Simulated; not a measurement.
# Cu3Hg: one candidate structure

Where does Cu3Hg go from the start given, A15 type (Pm-3n, No. 223)?

Computed with an electronic-structure code (DFT PBE, scalar-relativistic, plane waves, PAW, unless a step's input says otherwise).

### Step 1. The starting structure

The structure is cubic, space group Pm-3n (No. 223). Conventional cell: a = 5.084 Å, b = 5.084 Å, c = 5.084 Å, α = 90.00°, β = 90.00°, γ = 90.00°. Cu (site symmetry -4m2) has 2 Cu at 2.54 Å and 4 Hg at 2.84 Å as nearest neighbours. Hg (site symmetry m-3) is surrounded by 12 Cu at 2.84 Å.

As a file:

```
Cu Hg
1.0
     5.08430    0.00000    0.00000
     0.00000    5.08430    0.00000
     0.00000    0.00000    5.08430
Cu Hg
6 2
Direct
  0.00000 0.50000 0.25000
  0.00000 0.50000 0.75000
  0.25000 0.00000 0.50000
  0.75000 0.00000 0.50000
  0.50000 0.75000 0.00000
  0.50000 0.25000 0.00000
  0.00000 0.00000 0.00000
  0.50000 0.50000 0.50000
```

### Step 2. A first look at the start

input.yaml

```yaml
crystal:
  lattice:
    - [5.0842983325, 0.0, 0.0]
    - [0.0, 5.0842983325, 0.0]
    - [0.0, 0.0, 5.0842983325]
  atoms:
    - { symbol: Cu, position: [0.0, 0.5, 0.25] }
    - { symbol: Cu, position: [0.0, 0.5, 0.75] }
    - { symbol: Cu, position: [0.25, 0.0, 0.5] }
    - { symbol: Cu, position: [0.75, 0.0, 0.5] }
    - { symbol: Cu, position: [0.5, 0.75, 0.0] }
    - { symbol: Cu, position: [0.5, 0.25, 0.0] }
    - { symbol: Hg, position: [0.0, 0.0, 0.0] }
    - { symbol: Hg, position: [0.5, 0.5, 0.5] }
basis:
  ecutwfc: 420
kpoints:
  mp_grid: { grid: [4, 4, 4] }
hamiltonian:
  xc: pbe
scf:
  occupations: { method: gaussian, width: 0.1 }
  lower_state_search: "off"
output:
  forces: true
  stress: true
  eigenvalues: true
```

Launch:

```console
$ dft run input.yaml --threads 1 --pin off --max-ram 2560MiB --backend cpu --events-out ev --progress --plain --runs-dir out
```

Log, shortened:

```text
[...]
SCF converged after 7 iterations
Free energy (F): -67375.693933 eV
[...]
E sigma→0 (E₀):  -67375.676371 eV
Entropy (-TS):   -0.035124 eV (-4.391 meV/atom)
Fermi energy:    14.087179 eV
[...]
--- Forces (eV/Å), atoms counted from 1 ---
  atom   1  Cu    -0.00000000    -0.00000000    -0.00000000
  atom   2  Cu    -0.00000000     0.00000000    -0.00000000
  atom   3  Cu     0.00000000    -0.00000000     0.00000000
  atom   4  Cu     0.00000000     0.00000000     0.00000000
  atom   5  Cu     0.00000000     0.00000000     0.00000000
  atom   6  Cu    -0.00000000    -0.00000000     0.00000000
  atom   7  Hg     0.00000000     0.00000000     0.00000000
  atom   8  Hg     0.00000000    -0.00000000    -0.00000000
[...]
--- Stress (GPa, compression-positive) ---
       -8.705474      -0.000000       0.000000
       -0.000000      -8.705474       0.000000
        0.000000       0.000000      -8.705474
  P = ⅓ Tr σ = -8.7055 GPa (-87.055 kbar)
--- Band table (eV; the first three rows and the last of 10) ---
[...]
```

It took 7.4 s on 1 thread of Arm Neoverse V1, shared host; peak memory 0.43 GiB.

The probe gives pressure -8.7 GPa, largest force 0.00 eV/Å, gap on this mesh none (metal). Stress or forces are large, so a loose relaxation on a coarse mesh comes first.

(Part 1 of 3 ends here.)
